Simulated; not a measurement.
# GaAs (Pmm2): breakdown of dispersion, smearing and cutoff terms

A script is to give a breakdown of dispersion, smearing and cutoff terms; the system is GaAs (Pmm2).

Program: an electronic-structure code through its Python package. The levels of theory stand in the script. These are calculated values, not measurements.

## 1. The system

Symmetry: Pmm2, No. 25, orthorhombic system. The conventional cell has a = 2.675 Å, b = 5.269 Å, c = 2.822 Å, α = 90.00°, β = 90.00°, γ = 90.00°. Around Ga (site symmetry mm2) lie 4 Ga at 2.68 to 2.82 Å and 2 As at 2.82 Å. Around As (site symmetry mm2) lie 4 As at 2.68 to 2.82 Å and 2 Ga at 2.82 Å.

No structure file is read: the coordinates are typed or built in the script.

## 2. The code

Contents of terms_gaas.py:

```python
'''Taking single terms out of the free energy of GaAs.'''

import warnings

import dft as az

warnings.simplefilter('ignore', az.DeckWarning)

gaas = (
    az.Lattice.orthorhombic(2.675063, 5.269478, 2.8221)
    .space_group(25, hermann_mauguin='Pmm2')
    .atom('Ga', (0.0, 0.5, 0.649387))
    .atom('As', (0.0, 0.0, 0.000613))
)

base = (
    gaas.calculation()
    .scf(tolerance=1e-07)
    .kpoints(6, 3, 6)
    .occupations('fermi_dirac', width=0.01)
)
with_term = base.functional('rpbe', dispersion='d4').basis(380).cutoff_correction(630).run().report
without = base.functional('rpbe').basis(380).run().report
finer = base.functional('rpbe').basis(630).run().report
removed = az.free_energy_without(with_term, az.EnergyTerm.DISPERSION)
print(f'dispersion term            {with_term["components"]["e_disp"]:.5f} eV')
print(f'F less dispersion          {removed:.5f} eV, run without it {without["free_energy_ev"]:.5f} eV')
print(f'F less smearing term       {az.free_energy_without(without, az.EnergyTerm.SMEARING):.5f} eV')
print(f'estimated gain to 630 eV   {with_term["cutoff_correction"]["energy_ev"]:.5f} eV, found {finer["free_energy_ev"] - without["free_energy_ev"]:.5f} eV')
```

## 3. The input behind the calls

The package turns the script's settings into the engine's input (first run):

```yaml
crystal:
  lattice:
    bravais: orthorhombic
    a: 2.675063
    b: 5.269478
    c: 2.8221
  space_group: 25
  setting:
    hermann_mauguin: Pmm2
  atoms:
    - { symbol: Ga, position: [0.0, 0.5, 0.649387] }
    - { symbol: As, position: [0.0, 0.0, 0.000613] }
basis:
  ecutwfc: 380.0
kpoints:
  mp_grid:
    grid: [6, 3, 6]
hamiltonian:
  xc: rpbe
  dispersion: d4
scf:
  convergence:
    dr2_threshold: 1.0e-07
  occupations:
    method: fermi_dirac
    width: 0.01
output:
  cutoff_correction: 630.0
```

## 4. Running it

The run is started by

```sh
> python terms_gaas.py
```

Output:

```text
dispersion term            -1.82930 eV
F less dispersion          -8650.48419 eV, run without it -8650.48419 eV
F less smearing term       -8650.48385 eV
estimated gain to 630 eV   -0.00420 eV, found -0.00420 eV
```

It took 7.3 s on 1 thread of Arm Neoverse V1, shared host; peak memory 0.41 GiB.

## 5. Inputs of later runs

The engine's inputs for the other runs:

Run 2, against run 1:

```diff
@@ -20 +19,0 @@
-  dispersion: d4
@@ -27,2 +25,0 @@
-output:
-  cutoff_correction: 630.0
```

Run 3, against run 1:

```diff
@@ -14 +14 @@
-  ecutwfc: 380.0
+  ecutwfc: 630.0
@@ -20 +19,0 @@
-  dispersion: d4
@@ -27,2 +25,0 @@
-output:
-  cutoff_correction: 630.0
```

Lines on the test bed's own set-up are left out of the output.

## 6. Run by run

The 3 runs, in the order started:

```tsv
run	cutoff (eV)	dispersion	energy (eV/atom)	SCF cycles	CPU time (s)
1	380	d4	-4326.1567	6	1.9
2	380	not set	-4325.2421	6	1.5
3	630	not set	-4325.2442	6	2.9
```

Energies are free energies F = E - TS of the smeared occupations. 

## 7. What came out

```
       quantity        value
dispersion term  -1.82930 eV
  runs compared            3
```

All 3 runs converged. The cutoff lies under the one recommended for these potentials in some of the runs. The mesh is modest for a metal, so energies can be off by several to tens of meV an atom and pressures by half a GPa or more; differences at equal mesh fare better. The structure comes from a database of computed cells and needn't be a stable or known phase.
